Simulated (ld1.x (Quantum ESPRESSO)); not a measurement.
# Ac, ultrasoft: a sweep of the radius of the local potential

Aim: generate and test one potential in full, then change the radius of the local potential and see what happens to hardness, ghosts and transferability.

The numbers are computed with ld1.x (Quantum ESPRESSO) 7.5 (PBE, scalar-relativistic, spin-unpolarised reference atom).

1 further run of the same task is left out (it didn't finish).

## 1. Settings

Typed settings, in words:

| Quantity | Value |
| --- | --- |
| element | actinium (Ac, Z = 89) |
| type | ultrasoft |
| frozen core | [Xe] 4f14 |
| valence charge | 21 |
| reference configuration | 5d10 6s2 6p6 6d1 7s2 7p0 |
| partial waves | 6s (bound): rcut 2.00, rcutus 2.75 bohr; 7s (bound): rcut 2.00, rcutus 2.75 bohr; 6p (bound): rcut 2.55, rcutus 2.90 bohr; 7p (bound, empty): rcut 2.55, rcutus 2.90 bohr; 5d (bound): rcut 1.70, rcutus 1.80 bohr; 6d (bound): rcut 1.70, rcutus 1.80 bohr; 5f channel at -0.15 Ry: rcut 1.85, rcutus 2.40 bohr; 5f channel at 0.55 Ry: rcut 1.85, rcutus 2.40 bohr |
| local potential | all-electron potential smoothed inside 1.95 bohr (lloc = -2) |
| core correction | not asked for |
| augmentation charge | PSQ, inside the norm-conserving radii |

## 2. Generation of the first potential

The input, Ac.in:

```
 &input
   title='Ac', zed=89., rel=1, dft='PBE', iswitch=3,
   config='[Rn] 5f-2 6d1 7s2 7p0',
   nld=4, rlderiv=3.15, eminld=-8.0, emaxld=5.0, deld=0.04
 /
 &inputp
   pseudotype=3, tm=.true., lloc=-2, rcloc=1.95,
   nlcc=.false.,
   which_augfun='PSQ', rmatch_augfun_nc=.true.,
   file_pseudopw='Ac.UPF', file_wfcaegen='ae.wfc', file_wfcncgen='nc.wfc', file_beta='beta', file_chi='chi', file_wfcusgen='us.wfc'
 /
8
6S  1  0   2.00   0.00  2.00  2.75  0.0
7S  2  0   2.00   0.00  2.00  2.75  0.0
6P  2  1   6.00   0.00  2.55  2.90  0.0
7P  3  1   0.00   0.00  2.55  2.90  0.0
5D  3  2  10.00   0.00  1.70  1.80  0.0
6D  4  2   1.00   0.00  1.70  1.80  0.0
5F  4  3  -2.00  -0.15  1.85  2.40  0.0
5F  4  3  -2.00   0.55  1.85  2.40  0.0
 &test
   configts(1)='5d10 6s2 6p6 6d1 7s2 7p0'
 /
```

Command:

```bash
ld1.x < Ac.in > Ac.out
```

The output, Ac.out (without the banner and most projector matrices):

```text
     Program LD1 v.7.5
     --------------------------- All-electron run ----------------------------

     Ac
     scalar relativistic calculation

     atomic number is 89.00
     dft =PBE   lsd =0 sic =0 latt =0  beta=0.20 tr2=1.0E-14
     Exchange-correlation= PBE
                           (   1   4   3   4   0   0   0)
     mesh =1289 r(mesh) = 100.62127 a.u. xmin = -7.00 dx = 0.01250
     1 Ry =  13.60569312 eV, c = 137.03599908

     n l     nl                  e(Ry)          e(Ha)          e(eV)
     1 0     1S 1( 2.00)     -7873.5173     -3936.7586   -107124.6601
     2 0     2S 1( 2.00)     -1453.4931      -726.7466    -19775.7817
     2 1     2P 1( 6.00)     -1219.9261      -609.9631    -16597.9405
     3 0     3S 1( 2.00)      -362.4540      -181.2270     -4931.4373
     3 1     3P 1( 6.00)      -297.0770      -148.5385     -4041.9378
     4 0     4S 1( 2.00)       -90.0625       -45.0313     -1225.3629
     4 1     4P 1( 6.00)       -68.6904       -34.3452      -934.5801
     3 2     3D 1(10.00)      -237.6221      -118.8111     -3233.0140
     5 0     5S 1( 2.00)       -19.3143        -9.6571      -262.7838
     5 1     5P 1( 6.00)       -12.8720        -6.4360      -175.1327
     4 2     4D 1(10.00)       -46.2487       -23.1244      -629.2460
     6 0     6S 1( 2.00)        -2.9832        -1.4916       -40.5879
     5 2     5D 1(10.00)        -5.8894        -2.9447       -80.1288
     4 3     4F 1(14.00)       -22.1056       -11.0528      -300.7615
     6 1     6P 1( 6.00)        -1.4789        -0.7394       -20.1211
     6 2     6D 1( 1.00)        -0.1655        -0.0828        -2.2521
     7 0     7S 1( 2.00)        -0.2899        -0.1450        -3.9448
     7 1     7P 1( 0.00)        -0.0870        -0.0435        -1.1843

     final scf error:  8.0E-15 reached in  30 iterations

     Etot =  -51407.762214 Ry,  -25703.881107 Ha, -699438.236826 eV

     Ekin =   59735.427838 Ry,   29867.713919 Ha,  812741.899737 eV
     Encl = -129524.662602 Ry,  -64762.331301 Ha,-1762272.811219 eV
     Eh   =   19271.067127 Ry,    9635.533563 Ha,  262196.225477 eV
     Exc  =    -889.594577 Ry,    -444.797289 Ha,  -12103.550820 eV

     normalization and overlap integrals

     s(1S/1S) =  1.000000  <r> =   0.0143  <r2> =    0.0003  r(max) =   0.0086
     s(2S/2S) =  1.000000  <r> =   0.0602  <r2> =    0.0043  r(max) =   0.0510
     s(2P/2P) =  1.000000  <r> =   0.0556  <r2> =    0.0038  r(max) =   0.0428
     s(3S/3S) =  1.000000  <r> =   0.1552  <r2> =    0.0276  r(max) =   0.1439
     s(3P/3P) =  1.000000  <r> =   0.1588  <r2> =    0.0293  r(max) =   0.1457
     s(4S/4S) =  1.000000  <r> =   0.3376  <r2> =    0.1286  r(max) =   0.3203
     s(4P/4P) =  1.000000  <r> =   0.3625  <r2> =    0.1492  r(max) =   0.3409
     s(3D/3D) =  1.000000  <r> =   0.1442  <r2> =    0.0243  r(max) =   0.1193
     s(5S/5S) =  1.000000  <r> =   0.7140  <r2> =    0.5696  r(max) =   0.6780
     s(5P/5P) =  1.000000  <r> =   0.8047  <r2> =    0.7266  r(max) =   0.7493
     s(4D/4D) =  1.000000  <r> =   0.3773  <r2> =    0.1639  r(max) =   0.3452
     s(6S/6S) =  1.000000  <r> =   1.5994  <r2> =    2.8576  r(max) =   1.4533
     s(5D/5D) =  1.000000  <r> =   0.9607  <r2> =    1.0495  r(max) =   0.8597
     s(4F/4F) =  1.000000  <r> =   0.3787  <r2> =    0.1688  r(max) =   0.3009
     s(6P/6P) =  1.000000  <r> =   1.9756  <r2> =    4.3956  r(max) =   1.7531
     s(6D/6D) =  1.000000  <r> =   3.5567  <r2> =   15.1206  r(max) =   2.6482
     s(7S/7S) =  1.000000  <r> =   4.3386  <r2> =   21.2421  r(max) =   3.7579
     s(7P/7P) =  1.000000  <r> =   6.3304  <r2> =   45.8454  r(max) =   5.2011

     ------------------------ End of All-electron run ------------------------

     --------------------- Generating US pseudopotential ---------------------

      Generating local potential from pseudized AE potential:
      Matching radius rcloc =   1.9500
      Enforcing V''(0)=0 (lloc=-2)

      Local pseudo, rcloc= 1.937 Estimated cut-off energy=     8.35 Ry
      Wfc-us  6S rcutus= 2.749  Estimated cut-off energy=     7.53 Ry
      Wfc-us  7S rcutus= 2.749  Estimated cut-off energy=    15.24 Ry
      Wfc-us  6P rcutus= 2.890  Estimated cut-off energy=    10.17 Ry
      Wfc-us  7P rcutus= 2.890  Estimated cut-off energy=    18.32 Ry
      Wfc-us  5D rcutus= 1.797  Estimated cut-off energy=    38.96 Ry
      Wfc-us  6D rcutus= 1.797  Estimated cut-off energy=    31.75 Ry
      Wfc-us  5F rcutus= 2.426  Estimated cut-off energy=    25.99 Ry
      Wfc-us  5F rcutus= 2.426  Estimated cut-off energy=    34.89 Ry

     Q pseudized with Bessel functions
     Expected ecutrho=     164.6481 due to l1=  2   l2=  3

     ------------------- End of pseudopotential generation -------------------

     [... the all-electron block is printed once more ...]


     Computing logarithmic derivative in   3.13501
     Computing logarithmic derivative in   3.13501
     Computing the partial wave expansion
     R is outside the sphere for l=    0 j= 0.00
     R is outside the sphere for l=    0 j= 0.00
     R is outside the sphere for l=    1 j= 0.00
     R is outside the sphere for l=    1 j= 0.00
     R is outside the sphere for l=    2 j= 0.00
     R is outside the sphere for l=    2 j= 0.00
     R is outside the sphere for l=    3 j= 0.00
     R is outside the sphere for l=    3 j= 0.00

     ---------------------- Testing the pseudopotential ----------------------

     Ac
     scalar relativistic calculation

     atomic number is 89.00   valence charge is 21.00
     dft =PBE   lsd =0 sic =0 latt =0  beta=0.20 tr2=1.0E-14
     mesh =1289 r(mesh) = 100.62127 xmin = -7.00 dx = 0.01250

     n l     nl             e AE (Ry)        e PS (Ry)    De AE-PS (Ry)
     3 2     5D   1(10.00)       -5.88936       -5.88929       -0.00007
     1 0     6S   1( 2.00)       -2.98315       -2.98312       -0.00004
     2 1     6P   1( 6.00)       -1.47887       -1.47884       -0.00003
     4 2     6D   1( 1.00)       -0.16552       -0.16550       -0.00002
     2 0     7S   1( 2.00)       -0.28994       -0.28993       -0.00001
     3 1     7P   1( 0.00)       -0.08705       -0.08704       -0.00000

     eps = 2.1E-16  iter =  6

     Etot =  -51407.762214 Ry,  -25703.881107 Ha, -699438.236826 eV
     Etotps =  -319.669343 Ry,    -159.834672 Ha,   -4349.322987 eV

     Ekin =      51.523269 Ry,      25.761634 Ha,     701.009781 eV
     Encl =    -582.575700 Ry,    -291.287850 Ha,   -7926.346199 eV
     Ehrt =     253.038271 Ry,     126.519135 Ha,    3442.761061 eV
     Ecxc =     -25.652764 Ry,     -12.826382 Ha,    -349.023640 eV
     Epseu=     -16.002418 Ry,      -8.001209 Ha,    -217.723989 eV

     ---------------------- End of pseudopotential test ----------------------
```

Run time: 4 s. This counts the later configuration tests of the new file too.

Partial waves on a coarse radial grid (AE all-electron, PS pseudo):

| r (bohr) | 7s AE | 7s PS |
| --- | --- | --- |
| 0.145 | -0.0535 | 0.1751 |
| 0.290 | 0.1100 | 0.3365 |
| 0.435 | -0.0850 | 0.4723 |
| 0.580 | -0.1727 | 0.5729 |
| 0.725 | -0.0878 | 0.6325 |
| 0.870 | 0.0593 | 0.6491 |
| 1.015 | 0.1847 | 0.6248 |
| 1.160 | 0.2558 | 0.5651 |
| 1.305 | 0.2705 | 0.4776 |
| 1.450 | 0.2401 | 0.3715 |
| 1.595 | 0.1785 | 0.2561 |
| 1.740 | 0.0984 | 0.1394 |
| 1.885 | 0.0100 | 0.0278 |
| 2.030 | -0.0793 | -0.0743 |
| 2.175 | -0.1645 | -0.1650 |
| 2.320 | -0.2423 | -0.2440 |
| 2.465 | -0.3113 | -0.3123 |
| 2.610 | -0.3707 | -0.3709 |
| 2.755 | -0.4205 | -0.4205 |
| 2.900 | -0.4613 | -0.4613 |
| 3.045 | -0.4936 | -0.4936 |
| 3.190 | -0.5183 | -0.5183 |
| 3.335 | -0.5361 | -0.5361 |
| 3.480 | -0.5479 | -0.5479 |
| 3.625 | -0.5544 | -0.5544 |
| 3.770 | -0.5561 | -0.5561 |

## 3. Testing the new file in other configurations

The input, Ac.test.in:

```
 &input
   title='Ac', zed=89., rel=1, dft='PBE', iswitch=2,
   config='[Rn] 5f-2 6d1 7s2 7p0'
 /
 &test
   file_pseudo='Ac.UPF', nconf=8,
   configts(1)='5d10 6s2 6p6 6d1 7s2 7p0',
   configts(2)='5d10 6s2 6p6 6d1 7s1 7p0',
   configts(3)='5d10 6s2 6p6 6d1 7s0 7p0',
   configts(4)='5d10 6s2 6p6 6d0 7s0 7p0',
   configts(5)='5d10 6s2 6p6 6d2 7s0 7p0',
   configts(6)='5d10 6s2 6p6 6d1.5 7s1.5 7p0',
   configts(7)='5d10 6s2 6p6 6d1 7s0 7p1',
   configts(8)='5d10 6s1 6p6 6d1 7s2 7p0'
 /
```

Command:

```bash
ld1.x < Ac.test.in > Ac.test.out
```

Ac.test.out, the pseudopotential blocks:

```text
     ---------------------- Testing the pseudopotential ----------------------

     Ac
     scalar relativistic calculation

     atomic number is 89.00   valence charge is 21.00
     dft =PBE   lsd =0 sic =0 latt =0  beta=0.20 tr2=1.0E-14
     mesh =1289 r(mesh) = 100.62127 xmin = -7.00 dx = 0.01250

     n l     nl             e AE (Ry)        e PS (Ry)    De AE-PS (Ry)
     3 2     5D   1(10.00)       -5.88936       -5.88929       -0.00007
     1 0     6S   1( 2.00)       -2.98315       -2.98312       -0.00004
     2 1     6P   1( 6.00)       -1.47887       -1.47884       -0.00003
     4 2     6D   1( 1.00)       -0.16552       -0.16550       -0.00002
     2 0     7S   1( 2.00)       -0.28994       -0.28993       -0.00001
     3 1     7P   1( 0.00)       -0.08705       -0.08704       -0.00000

     eps = 2.1E-16  iter =  6

     Etot =  -51407.762214 Ry,  -25703.881107 Ha, -699438.236826 eV
     Etotps =  -319.669343 Ry,    -159.834672 Ha,   -4349.322987 eV

     Ekin =      51.523269 Ry,      25.761634 Ha,     701.009781 eV
     Encl =    -582.575700 Ry,    -291.287850 Ha,   -7926.346199 eV
     Ehrt =     253.038271 Ry,     126.519135 Ha,    3442.761061 eV
     Ecxc =     -25.652764 Ry,     -12.826382 Ha,    -349.023640 eV
     Epseu=     -16.002418 Ry,      -8.001209 Ha,    -217.723989 eV

     ---------------------- End of pseudopotential test ----------------------

     ---------------------- Testing the pseudopotential ----------------------

     Ac
     scalar relativistic calculation

     atomic number is 89.00   valence charge is 21.00
     dft =PBE   lsd =0 sic =0 latt =0  beta=0.20 tr2=1.0E-14
     mesh =1289 r(mesh) = 100.62127 xmin = -7.00 dx = 0.01250

     n l     nl             e AE (Ry)        e PS (Ry)    De AE-PS (Ry)
     3 2     5D   1(10.00)       -6.31624       -6.31322       -0.00302
     1 0     6S   1( 2.00)       -3.40813       -3.40857        0.00045
     2 1     6P   1( 6.00)       -1.90167       -1.90160       -0.00007
     4 2     6D   1( 1.00)       -0.54736       -0.54702       -0.00033
     2 0     7S   1( 1.00)       -0.63738       -0.63740        0.00003
     3 1     7P   1( 0.00)       -0.37786       -0.37796        0.00009

     eps = 2.9E-15  iter =  9

     Etot =  -51407.302175 Ry,  -25703.651087 Ha, -699431.977668 eV
     Etotps =  -319.209157 Ry,    -159.604579 Ha,   -4343.061833 eV
     dEtot_ae =       0.460040 Ry
     dEtot_ps =       0.460186 Ry,   Delta E=      -0.000147 Ry

     Ekin =      50.788815 Ry,      25.394407 Ha,     691.017029 eV
     Encl =    -573.651854 Ry,    -286.825927 Ha,   -7804.931083 eV
     Ehrt =     244.421389 Ry,     122.210694 Ha,    3325.522406 eV
     Ecxc =     -25.364947 Ry,     -12.682474 Ha,    -345.107688 eV
     Epseu=     -15.402559 Ry,      -7.701280 Ha,    -209.562496 eV

     ---------------------- End of pseudopotential test ----------------------

     ---------------------- Testing the pseudopotential ----------------------

     Ac
     scalar relativistic calculation

     atomic number is 89.00   valence charge is 21.00
     dft =PBE   lsd =0 sic =0 latt =0  beta=0.20 tr2=1.0E-14
     mesh =1289 r(mesh) = 100.62127 xmin = -7.00 dx = 0.01250

     n l     nl             e AE (Ry)        e PS (Ry)    De AE-PS (Ry)
     3 2     5D   1(10.00)       -6.81394       -6.81041       -0.00353
     1 0     6S   1( 2.00)       -3.90100       -3.90148        0.00048
     2 1     6P   1( 6.00)       -2.38775       -2.38769       -0.00006
     4 2     6D   1( 1.00)       -0.98186       -0.98144       -0.00041
     2 0     7S   1( 0.00)       -1.02311       -1.02340        0.00029
     3 1     7P   1( 0.00)       -0.70823       -0.70823        0.00000

     eps = 4.8E-15  iter = 13

     Etot =  -51406.475331 Ry,  -25703.237666 Ha, -699420.727891 eV
     Etotps =  -318.381980 Ry,    -159.190990 Ha,   -4331.807516 eV
     dEtot_ae =       1.286883 Ry
     dEtot_ps =       1.287363 Ry,   Delta E=      -0.000480 Ry

     Ekin =      49.443517 Ry,      24.721758 Ha,     672.713317 eV
     Encl =    -563.225794 Ry,    -281.612897 Ha,   -7663.077316 eV
     Ehrt =     234.827966 Ry,     117.413983 Ha,    3194.997237 eV
     Ecxc =     -25.048257 Ry,     -12.524129 Ha,    -340.798904 eV
     Epseu=     -14.379411 Ry,      -7.189705 Ha,    -195.641850 eV

     ---------------------- End of pseudopotential test ----------------------

     ---------------------- Testing the pseudopotential ----------------------

     Ac
     scalar relativistic calculation

     atomic number is 89.00   valence charge is 21.00
     dft =PBE   lsd =0 sic =0 latt =0  beta=0.20 tr2=1.0E-14
     mesh =1289 r(mesh) = 100.62127 xmin = -7.00 dx = 0.01250

     n l     nl             e AE (Ry)        e PS (Ry)    De AE-PS (Ry)
     3 2     5D   1(10.00)       -7.49872       -7.51773        0.01901  !
     1 0     6S   1( 2.00)       -4.56986       -4.56262       -0.00725  !
     2 1     6P   1( 6.00)       -3.03126       -3.02999       -0.00126
     4 2     6D   1( 0.00)       -1.53791       -1.54146        0.00356
     2 0     7S   1( 0.00)       -1.49917       -1.50178        0.00261
     3 1     7P   1( 0.00)       -1.10854       -1.10372       -0.00482

     eps = 2.1E-15  iter = 10

     Etot =  -51405.219910 Ry,  -25702.609955 Ha, -699403.647020 eV
     Etotps =  -317.125338 Ry,    -158.562669 Ha,   -4314.710027 eV
     dEtot_ae =       2.542304 Ry
     dEtot_ps =       2.544006 Ry,   Delta E=      -0.001702 Ry

     Ekin =      48.968519 Ry,      24.484260 Ha,     666.250644 eV
     Encl =    -548.693132 Ry,    -274.346566 Ha,   -7465.350368 eV
     Ehrt =     222.133463 Ry,     111.066732 Ha,    3022.279735 eV
     Ecxc =     -24.494047 Ry,     -12.247023 Ha,    -333.258486 eV
     Epseu=     -15.040142 Ry,      -7.520071 Ha,    -204.631553 eV

     ---------------------- End of pseudopotential test ----------------------

     ---------------------- Testing the pseudopotential ----------------------

     Ac
     scalar relativistic calculation

     atomic number is 89.00   valence charge is 21.00
     dft =PBE   lsd =0 sic =0 latt =0  beta=0.20 tr2=1.0E-14
     mesh =1289 r(mesh) = 100.62127 xmin = -7.00 dx = 0.01250

     n l     nl             e AE (Ry)        e PS (Ry)    De AE-PS (Ry)
     3 2     5D   1(10.00)       -6.22600       -6.21134       -0.01465  !
     1 0     6S   1( 2.00)       -3.31966       -3.32608        0.00642  !
     2 1     6P   1( 6.00)       -1.82245       -1.82445        0.00200
     4 2     6D   1( 2.00)       -0.49423       -0.49326       -0.00098
     2 0     7S   1( 0.00)       -0.59608       -0.59673        0.00066
     3 1     7P   1( 0.00)       -0.35020       -0.35148        0.00128

     eps = 8.6E-15  iter = 12

     Etot =  -51407.206475 Ry,  -25703.603238 Ha, -699430.675610 eV
     Etotps =  -319.112153 Ry,    -159.556077 Ha,   -4341.742027 eV
     dEtot_ae =       0.555739 Ry
     dEtot_ps =       0.557190 Ry,   Delta E=      -0.001451 Ry

     Ekin =      49.828967 Ry,      24.914484 Ha,     677.957634 eV
     Encl =    -575.624540 Ry,    -287.812270 Ha,   -7831.770851 eV
     Ehrt =     246.213610 Ry,     123.106805 Ha,    3349.906820 eV
     Ecxc =     -25.501564 Ry,     -12.750782 Ha,    -346.966457 eV
     Epseu=     -14.028625 Ry,      -7.014313 Ha,    -190.869173 eV

     ---------------------- End of pseudopotential test ----------------------

     ---------------------- Testing the pseudopotential ----------------------

     Ac
     scalar relativistic calculation

     atomic number is 89.00   valence charge is 21.00
     dft =PBE   lsd =0 sic =0 latt =0  beta=0.20 tr2=1.0E-14
     mesh =1289 r(mesh) = 100.62127 xmin = -7.00 dx = 0.01250

     n l     nl             e AE (Ry)        e PS (Ry)    De AE-PS (Ry)
     3 2     5D   1(10.00)       -5.85718       -5.85251       -0.00467
     1 0     6S   1( 2.00)       -2.95139       -2.95360        0.00221
     2 1     6P   1( 6.00)       -1.45084       -1.45155        0.00071
     4 2     6D   1( 1.50)       -0.14948       -0.14921       -0.00027
     2 0     7S   1( 1.50)       -0.27809       -0.27828        0.00019
     3 1     7P   1( 0.00)       -0.08201       -0.08227        0.00026

     eps = 1.2E-15  iter = 14

     Etot =  -51407.699073 Ry,  -25703.849536 Ha, -699437.377742 eV
     Etotps =  -319.605939 Ry,    -159.802970 Ha,   -4348.460333 eV
     dEtot_ae =       0.063142 Ry
     dEtot_ps =       0.063404 Ry,   Delta E=      -0.000262 Ry

     Ekin =      51.107507 Ry,      25.553754 Ha,     695.353061 eV
     Encl =    -583.284199 Ry,    -291.642099 Ha,   -7935.985814 eV
     Ehrt =     253.683379 Ry,     126.841690 Ha,    3451.538207 eV
     Ecxc =     -25.695723 Ry,     -12.847862 Ha,    -349.608123 eV
     Epseu=     -15.416904 Ry,      -7.708452 Ha,    -209.757663 eV

     ---------------------- End of pseudopotential test ----------------------

     ---------------------- Testing the pseudopotential ----------------------

     Ac
     scalar relativistic calculation

     atomic number is 89.00   valence charge is 21.00
     dft =PBE   lsd =0 sic =0 latt =0  beta=0.20 tr2=1.0E-14
     mesh =1289 r(mesh) = 100.62127 xmin = -7.00 dx = 0.01250

     n l     nl             e AE (Ry)        e PS (Ry)    De AE-PS (Ry)
     3 2     5D   1(10.00)       -6.41097       -6.42849        0.01752  !
     1 0     6S   1( 2.00)       -3.50183       -3.50175       -0.00009
     2 1     6P   1( 6.00)       -1.99150       -1.99268        0.00119
     4 2     6D   1( 1.00)       -0.61364       -0.61521        0.00157
     2 0     7S   1( 0.00)       -0.68941       -0.69021        0.00080
     3 1     7P   1( 1.00)       -0.42600       -0.42541       -0.00060

     eps = 4.2E-15  iter = 14

     Etot =  -51407.040506 Ry,  -25703.520253 Ha, -699428.417490 eV
     Etotps =  -318.946892 Ry,    -159.473446 Ha,   -4339.493531 eV
     dEtot_ae =       0.721708 Ry
     dEtot_ps =       0.722452 Ry,   Delta E=      -0.000744 Ry

     Ekin =      50.281226 Ry,      25.140613 Ha,     684.110931 eV
     Encl =    -571.429223 Ry,    -285.714611 Ha,   -7774.690647 eV
     Ehrt =     242.379374 Ry,     121.189687 Ha,    3297.739384 eV
     Ecxc =     -25.247663 Ry,     -12.623832 Ha,    -343.511958 eV
     Epseu=     -14.930606 Ry,      -7.465303 Ha,    -203.141242 eV

     ---------------------- End of pseudopotential test ----------------------

     ---------------------- Testing the pseudopotential ----------------------

     Ac
     scalar relativistic calculation

     atomic number is 89.00   valence charge is 21.00
     dft =PBE   lsd =0 sic =0 latt =0  beta=0.20 tr2=1.0E-14
     mesh =1289 r(mesh) = 100.62127 xmin = -7.00 dx = 0.01250

     n l     nl             e AE (Ry)        e PS (Ry)    De AE-PS (Ry)
     3 2     5D   1(10.00)       -6.73100       -6.64998       -0.08102  !
     1 0     6S   1( 1.00)       -3.72601       -3.72709        0.00107
     2 1     6P   1( 6.00)       -2.16146       -2.15994       -0.00152
     4 2     6D   1( 1.00)       -0.69185       -0.68414       -0.00771  !
     2 0     7S   1( 2.00)       -0.72847       -0.72834       -0.00013
     3 1     7P   1( 0.00)       -0.42901       -0.43119        0.00218

     eps = 4.9E-15  iter = 19

     Etot =  -51404.419176 Ry,  -25702.209588 Ha, -699392.752475 eV
     Etotps =  -316.323433 Ry,    -158.161717 Ha,   -4303.799559 eV
     dEtot_ae =       3.343038 Ry
     dEtot_ps =       3.345910 Ry,   Delta E=      -0.002872 Ry

     Ekin =      53.999124 Ry,      26.999562 Ha,     734.695507 eV
     Encl =    -565.993315 Ry,    -282.996658 Ha,   -7700.731355 eV
     Ehrt =     238.608565 Ry,     119.304282 Ha,    3246.434906 eV
     Ecxc =     -24.897759 Ry,     -12.448879 Ha,    -338.751265 eV
     Epseu=     -18.040048 Ry,      -9.020024 Ha,    -245.447351 eV

     ---------------------- End of pseudopotential test ----------------------
```

Excitation and ionisation energies from 5d10 6s2 6p6 6d1 7s2 7p0, with the error of the potential.

```csv
valence configuration,charge,ΔE all-electron (eV),error AE − PS (meV)
5d10 6s2 6p6 6d1 7s1 7p0,+1,6.259,-2.0
5d10 6s2 6p6 6d1 7s0 7p0,+2,17.509,-6.5
5d10 6s2 6p6 6d0 7s0 7p0,+3,34.590,-23
5d10 6s2 6p6 6d2 7s0 7p0,+1,7.561,-20
5d10 6s2 6p6 6d1.5 7s1.5 7p0,0,0.859,-3.6
5d10 6s2 6p6 6d1 7s0 7p1,+1,9.819,-10
5d10 6s1 6p6 6d1 7s2 7p0,+1,45.484,-39
```

[end of part 1 of 2]

Hardware used for the timed runs behind this: one thread of Arm Neoverse N1. The machines were shared with other jobs.
